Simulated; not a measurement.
# CoPd: a trial structure relaxed, part 4 of 4

Aim: relax CoPd from this start, CoSn type (P6/mmm, No. 191), and see where it ends.

DFT PBE, scalar-relativistic, plane waves, PAW.

**5. Variant: preconditioner ldos**

The input, input.yaml:

```yaml
crystal:
  lattice:
    - [4.9822408002, 0.0, 0.0]
    - [-2.4911204001, 4.3147471007, 0.0]
    - [0.0, 0.0, 4.3025116451]
  atoms:
    - { symbol: Co, position: [0.5, 0.0, 0.0], spin: 2.11 }
    - { symbol: Co, position: [0.5, 0.5, 0.0], spin: 2.11 }
    - { symbol: Co, position: [0.0, 0.5, 0.0], spin: 2.11 }
    - { symbol: Pd, position: [0.0, 0.0, 0.0], spin: 0.39 }
    - { symbol: Pd, position: [0.3333333333, 0.6666666667, 0.5], spin: 0.39 }
    - { symbol: Pd, position: [0.6666666667, 0.3333333333, 0.5], spin: 0.39 }
basis:
  ecutwfc: 420
kpoints:
  mp_grid: { grid: [12, 12, 10] }
hamiltonian:
  xc: pbe
scf:
  occupations: { method: gaussian, width: 0.1 }
  mixing: { preconditioner: ldos }
output:
  forces: true
  eigenvalues: true
  stress: true
magnetization:
  spin_polarized: true
```

Started as:

```
$ dft run input.yaml --threads 1 --pin off --max-ram 2560MiB --backend cpu --events-out ev --progress --plain --runs-dir out
```

What it wrote:

```text
Warning: RAYON_NUM_THREADS=1 ignored (pool sized by the plan → 1); use --threads N
Engine: dft, x86_64-unknown-linux-gnu
Pseudopotentials: kind: paw
Pseudopotential: Co, paw, valence charge 17, recommended cutoff 420 eV (normal), Co.paw
Pseudopotential: Pd, paw, valence charge 18, recommended cutoff 420 eV (normal), Pd.paw
Functional definition: PBE
  parameter kappa = 0.804
  parameter beta = 0.06672455060314922
  exchange = pbe_x(kappa = kappa, mu = beta*pi^2/3)
  correlation = pbe_c(beta = beta)
Crystal: 6 atoms, lattice volume = 92.492 Å³
Basis set: ecut = 420 eV, 1737 PW (Γ), exchange–correlation on 72×72×60 points (8 copies of the dense FFT grid, shifted against one another)
Bands: 68, of which v1, the nominal top of the filled ones, is band 53 counted from 1 (52 counted from 0)
Symmetry: 24 space group operations
Space group: P6/mmm (ITA 191), of the structure as read, at distance tolerance 4.5e-5 Å
Magnetic group: BNS 191.233 (UNI 1463), of the structure as read, at distance tolerance 4.5e-5 Å
k-points: 114 of 1440
Non-local potential: Co, projectors of the file, l = 0: 3, l = 1: 2, l = 2: 3, l = 3: 1
Non-local potential: Pd, projectors of the file, l = 0: 2, l = 1: 2, l = 2: 2, l = 3: 1
PAW form: soft (Blöchl's): semilocal exchange-correlation on the pseudo side does not see the compensation charge
PAW one-centre angular grid: Co, 590 points (default); XC on 64 Gauss nodes
PAW one-centre angular grid: Pd, 590 points (default); XC on 64 Gauss nodes
Initial density: superposition of atomic densities (chi_scale 0.1, normalization cell)
Starting moments: Σ|m| = 7.5 μB on 6 of 6 sites
Initial wavefunctions: pseudopotential atomic-orbital guess
Functional: x = pbe(κ = 0.804, μ = 0.2195149727645171), c = pbe(β = 0.06672455060314922)
spin=Collinear: LDOS preconditioning applied to the charge; magnetization (m = ρ↑ − ρ↓) channel mixes plain (no charge-response kernel on spin).
SCF iter   1: F=—  HF=-36297.726609 eV  |F-HF|=—  |Δ(HF+E_count)|=         —  Δρ=1.50e-1 (↑1.01e-1 ↓1.50e-1)  dr2=8.46e1  dr2_m=1.73e0  M=5.787 μB ∫|m|=5.882 μB  β_m=0.30  ethr=3.10e-3  ⟨swp⟩=5.9  Hψ=57326  notcnv=0  defer=28
Mixer restart at iter 1: flushing history
SCF iter   2: F=—  HF=-36292.587833 eV  |F-HF|=—  |Δ(HF+E_count)|=    5.14e0  Δρ=7.52e-2 (↑6.31e-2 ↓7.52e-2)  dr2=2.38e1  dr2_m=1.41e-1  M=6.898 μB ∫|m|=7.079 μB  β_m=0.38  ethr=3.10e-3  ⟨swp⟩=2.6  Hψ=28887  notcnv=0  defer=1514
SCF iter   3: F=—  HF=-36293.648468 eV  |F-HF|=—  |Δ(HF+E_count)|=    1.06e0  Δρ=3.46e-2 (↑3.46e-2 ↓1.89e-2)  dr2=1.54e0  dr2_m=3.96e-1  M=6.964 μB ∫|m|=7.333 μB  β_m=0.47  ethr=3.10e-3  ⟨swp⟩=2.3  Hψ=23608  notcnv=0  defer=1538
SCF iter   4: F=—  HF=-36294.486981 eV  |F-HF|=—  |Δ(HF+E_count)|=   8.39e-1  Δρ=1.57e-2 (↑1.57e-2 ↓1.09e-2)  dr2=1.25e-1  dr2_m=1.15e-1  M=6.872 μB ∫|m|=7.338 μB  β_m=0.63  ethr=1.47e-3  ⟨swp⟩=2.0  Hψ=19604  notcnv=0  defer=1548
SCF iter   5: F=—  HF=-36294.716096 eV  |F-HF|=—  |Δ(HF+E_count)|=         —  Δρ=2.85e-3 (↑1.97e-3 ↓2.85e-3)  dr2=4.38e-3  dr2_m=2.49e-3  M=6.787 μB ∫|m|=7.302 μB  β_m=0.63  ethr=1.19e-4  ⟨swp⟩=2.0  Hψ=25344  notcnv=0  defer=1547
Mixer restart at iter 5: flushing history
SCF iter   6: F=—  HF=-36294.719834 eV  |F-HF|=—  |Δ(HF+E_count)|=   3.74e-3  Δρ=2.06e-3 (↑7.57e-4 ↓2.06e-3)  dr2=1.80e-3  dr2_m=1.06e-3  M=6.771 μB ∫|m|=7.288 μB  β_m=0.81  ethr=4.17e-6  ⟨swp⟩=2.0  Hψ=27108  notcnv=0  defer=1545
SCF iter   7: F=—  HF=-36294.721803 eV  |F-HF|=—  |Δ(HF+E_count)|=   1.97e-3  Δρ=9.03e-4 (↑8.63e-4 ↓9.03e-4)  dr2=8.08e-4  dr2_m=2.07e-4  M=6.770 μB ∫|m|=7.290 μB  β_m=0.87  ethr=1.72e-6  ⟨swp⟩=2.0  Hψ=27583  notcnv=0  defer=1545
SCF iter   8: F=—  HF=-36294.721952 eV  |F-HF|=—  |Δ(HF+E_count)|=   1.49e-4  Δρ=3.67e-4 (↑3.23e-4 ↓3.67e-4)  dr2=2.24e-4  dr2_m=1.07e-5  M=6.763 μB ∫|m|=7.283 μB  β_m=0.77  ethr=7.70e-7  ⟨swp⟩=2.0  Hψ=27609  notcnv=0  defer=1545
SCF iter   9: F=—  HF=-36294.721879 eV  |F-HF|=—  |Δ(HF+E_count)|=   7.33e-5  Δρ=7.16e-5 (↑4.66e-5 ↓7.16e-5)  dr2=1.94e-6  dr2_m=1.83e-6  M=6.764 μB ∫|m|=7.284 μB  β_m=0.88  ethr=2.13e-7  ⟨swp⟩=2.0  Hψ=21910  notcnv=0  defer=1545
SCF iter  10: F=—  HF=-36294.721872 eV  |F-HF|=—  |Δ(HF+E_count)|=   7.09e-6  Δρ=3.36e-5 (↑2.02e-5 ↓3.36e-5)  dr2=1.41e-6  dr2_m=9.62e-8  M=6.764 μB ∫|m|=7.284 μB  β_m=0.85  ethr=1.85e-9  ⟨swp⟩=2.0  Hψ=27634  notcnv=0  defer=1545
SCF iter  11: F=—  HF=-36294.721872 eV  |F-HF|=—  |Δ(HF+E_count)|=   2.98e-7  Δρ=7.01e-6 (↑1.60e-6 ↓7.01e-6)  dr2=3.42e-8  dr2_m=9.81e-9  M=6.764 μB ∫|m|=7.284 μB  β_m=0.92  ethr=1.34e-9  ⟨swp⟩=2.0  Hψ=21592  notcnv=0  defer=1545
SCF iter  12: F=-36294.721872 eV  HF=-36294.721872 eV  |F-HF|=5.44e-9  |Δ(HF+E_count)|=   6.55e-9  Δρ=1.85e-6 (↑9.17e-7 ↓1.85e-6)  dr2=6.29e-9  dr2_m=2.55e-10  M=6.764 μB ∫|m|=7.284 μB  ethr=3.25e-11  ⟨swp⟩=8.2  Hψ=66373  notcnv=0
SCF 1 converged in 12 iterations: F = -36294.721872 eV  dr2 = 6.29e-9
SCF converged after 12 iterations
Magnetization: 6.7642 μB (55.8821 up, 49.1179 down)
Absolute magnetization: 7.2847 μB (∫|ρ↑−ρ↓|, with the PAW one-centre terms)
Spin contamination: 0.1759 ħ² per cell (⟨S²⟩ above its minimum at these occupations)
Per-site moments (μB) at R_I (Å): [(1.9612297690159015, 1.0275871650359498), (1.9612297690159024, 1.0275871650359498), (1.961229769015904, 1.0275871650359498), (0.3612635203113573, 1.0275871650359498), (0.36400100946174635, 1.067447818208834), (0.36400100946174596, 1.067447818208834)]
Free energy (F): -36294.721872 eV
Harris-Foulkes:  -36294.721872 eV  (|F-HF|=5.44e-9)
Internal energy: -36294.684937 eV  (E = F + TS)
E sigma→0 (E₀):  -36294.703404 eV
Entropy (-TS):   -0.036935 eV (-6.156 meV/atom)
Fermi energy:    15.348278 eV
--- Per-component energies (eV) ---
  E_band       = -1558.946879
  E_kinetic    = 2894.939655
  E_local      = -16994.368733  (includes V_loc(G=0)·N_el)
  E_nonlocal   = 2019.555613
  E_hartree    = 7112.453416
  E_xc         = -978.552044
  E_vxc        = -1244.173780  (∫ρ·V_xc dr)
  E_paw        = -15799.704290  (= ΣΔE_a)
  E_vpaw       = -2459.803149  (= ΣTr[D̂ρ^β])
  E_aug_tail   = 0.000923  (compensation charges beyond the density's cutoff)
  E_ewald      = -14549.009478
  E_smearing   = -0.036935  (= −TS)
  E_closure    = 0.000000  (closes the sum)
  Σ components = -36294.721872   (vs F -36294.721872, Δ=0.00e0)
--- Forces (eV/Å), atoms counted from 1 ---
  atom   1  Co     0.00000000    -0.00000000     0.00000000
  atom   2  Co     0.00000000     0.00000000     0.00000000
  atom   3  Co     0.00000000    -0.00000000     0.00000000
  atom   4  Pd    -0.00000000    -0.00000000     0.00000000
  atom   5  Pd    -0.00000000    -0.00000000    -0.00000000
  atom   6  Pd    -0.00000000     0.00000000     0.00000000
  max |Σ_I F_I| component: 3.70e-17 eV/Å
--- Stress (GPa, compression-positive) ---
        0.004609       0.000000       0.000000
        0.000000       0.004609       0.000000
        0.000000       0.000000      -0.019451
  P = ⅓ Tr σ = -0.0034 GPa (-0.034 kbar)
--- Band table (eV; the first three rows and the last of 228) ---
  k-point 0 ↑: bands = ["-80.9859", "-80.9596", "-80.9596", "-68.9670", "-68.9526", "-68.8993", "-44.3645", "-44.3645", "-44.3345", "-44.3088", "-44.3088", "-44.2755", "-44.1686", "-43.9702", "-43.9702", "-34.9273", "-34.9134", "-34.7938", "-34.7938", "-34.6198", "-34.6198", "-34.5293", "-34.5293", "-34.3345", "7.8128", "10.3277", "10.3277", "10.3322", "10.9150", "10.9150", "11.0706", "11.6824", "11.9113", "11.9131", "11.9131", "12.1450", "12.1450", "12.6507", "12.6507", "12.8200", "12.8200", "12.8905", "12.8905", "12.9138", "13.0554", "14.0478", "14.0478", "14.1027", "14.1277", "14.1277", "14.5601", "14.7766", "14.7766", "15.0119", "15.0119", "16.4499", "17.8587", "17.8587", "17.9732", "20.0556", "20.0556", "20.9012", "22.8220", "26.4722", "27.0010", "27.0010", "27.1056", "27.1056"]
  k-point 1 ↑: bands = ["-80.9860", "-80.9597", "-80.9597", "-68.9670", "-68.9526", "-68.8993", "-44.3645", "-44.3645", "-44.3343", "-44.3088", "-44.3088", "-44.2755", "-44.1688", "-43.9702", "-43.9702", "-34.9279", "-34.9132", "-34.7938", "-34.7938", "-34.6197", "-34.6197", "-34.5293", "-34.5293", "-34.3346", "7.8961", "10.3021", "10.3021", "10.3715", "10.9267", "10.9267", "11.0799", "11.2833", "11.7556", "11.7556", "12.2724", "12.2724", "12.4036", "12.6353", "12.6353", "12.7120", "12.7120", "12.8757", "13.0540", "13.1334", "13.1334", "14.0451", "14.0451", "14.1076", "14.1642", "14.1642", "14.5601", "14.6594", "14.6594", "15.0159", "15.0159", "15.9792", "17.8892", "17.9388", "17.9388", "20.0452", "20.0452", "21.1750", "23.1717", "26.0322", "26.1578", "26.3189", "26.3189", "26.7133"]
  k-point 2 ↑: bands = ["-80.9860", "-80.9597", "-80.9597", "-68.9671", "-68.9526", "-68.8993", "-44.3645", "-44.3645", "-44.3337", "-44.3090", "-44.3090", "-44.2755", "-44.1691", "-43.9702", "-43.9702", "-34.9292", "-34.9126", "-34.7938", "-34.7938", "-34.6194", "-34.6194", "-34.5294", "-34.5294", "-34.3347", "8.1339", "10.2312", "10.2312", "10.4811", "10.8906", "10.9513", "10.9513", "11.1121", "11.5736", "11.5736", "12.3987", "12.3987", "12.5235", "12.5235", "12.7598", "12.8295", "12.8295", "13.0505", "13.0691", "13.4190", "13.4190", "14.0381", "14.0381", "14.1215", "14.2856", "14.2856", "14.3554", "14.3554", "14.5601", "14.9797", "15.0304", "15.0304", "17.6340", "18.1344", "18.1344", "20.0142", "20.0142", "21.5447", "24.2396", "24.9961", "25.1708", "25.3547", "25.3547", "25.9756"]
  k-point 113 ↓: bands = ["-78.6297", "-78.6297", "-78.6157", "-68.6460", "-68.6460", "-68.5838", "-42.0100", "-41.9904", "-41.9904", "-41.9309", "-41.9309", "-41.9279", "-41.9279", "-41.9183", "-41.8449", "-34.5374", "-34.5374", "-34.4592", "-34.4592", "-34.3402", "-34.2865", "-34.2865", "-34.2328", "-34.0486", "10.7524", "11.1645", "11.1645", "11.6287", "11.6287", "11.8724", "11.8724", "11.9362", "12.3862", "12.3862", "12.5471", "12.8611", "12.8896", "12.8896", "13.2692", "13.2692", "13.8811", "13.8811", "13.9678", "14.5152", "14.6358", "14.7215", "15.0741", "15.0741", "15.3729", "15.5160", "15.5160", "15.7930", "15.7930", "15.8936", "15.8936", "15.9079", "16.9867", "17.0137", "17.0137", "17.4509", "23.5806", "23.5806", "24.4380", "25.6925", "26.1476", "26.1476", "30.6448", "30.6448"]
```

Wall time 71 s (1 thread of Intel Xeon 6975P-C (Granite Rapids), shared host); peak memory 1.1 GiB.

| run | ending | energy change | pressure (GPa) | gap (eV) | abs. moment (μB) | force (eV/Å) | cycles | time |
| --- | --- | --- | --- | --- | --- | --- | --- | --- |
| step 4 | converged | 0 | 0.0 | 0.00 | 7.28 | 0.00 | - | 5.4 min |
| variant | converged | 0.0 meV/atom | 0.0 | 0.00 | 7.28 | 0.00 | 12 | 71 s |

The changed mixing doesn't alter the result here (within 0.5 meV/atom).

**6. Results**

This closing draws on all 4 parts. Changes of volume or cell count from the first structure of part 1.

Formation energies count from the elements, computed with the same settings in runs not shown here.

```
                          quantity                                                                       value
                              cell  a = 4.982 Å, b = 4.982 Å, c = 4.303 Å, α = 90.00°, β = 90.00°, γ = 120.00°
                       space group                                                            P6/mmm (No. 191)
                            volume                                                               15.42 Å³/atom
                   gap on the mesh                                                                none (metal)
formation energy from the elements                                                              +0.384 eV/atom
                    largest moment                                                                     1.96 μB
```

What this shows: The space group stayed P6/mmm, and from the first guess the volume went from 13.18 to 15.42 Å³/atom. The formation energy of +0.38 eV/atom is positive, so the elements lie lower than this structure; another structure of the compound can lie lower.
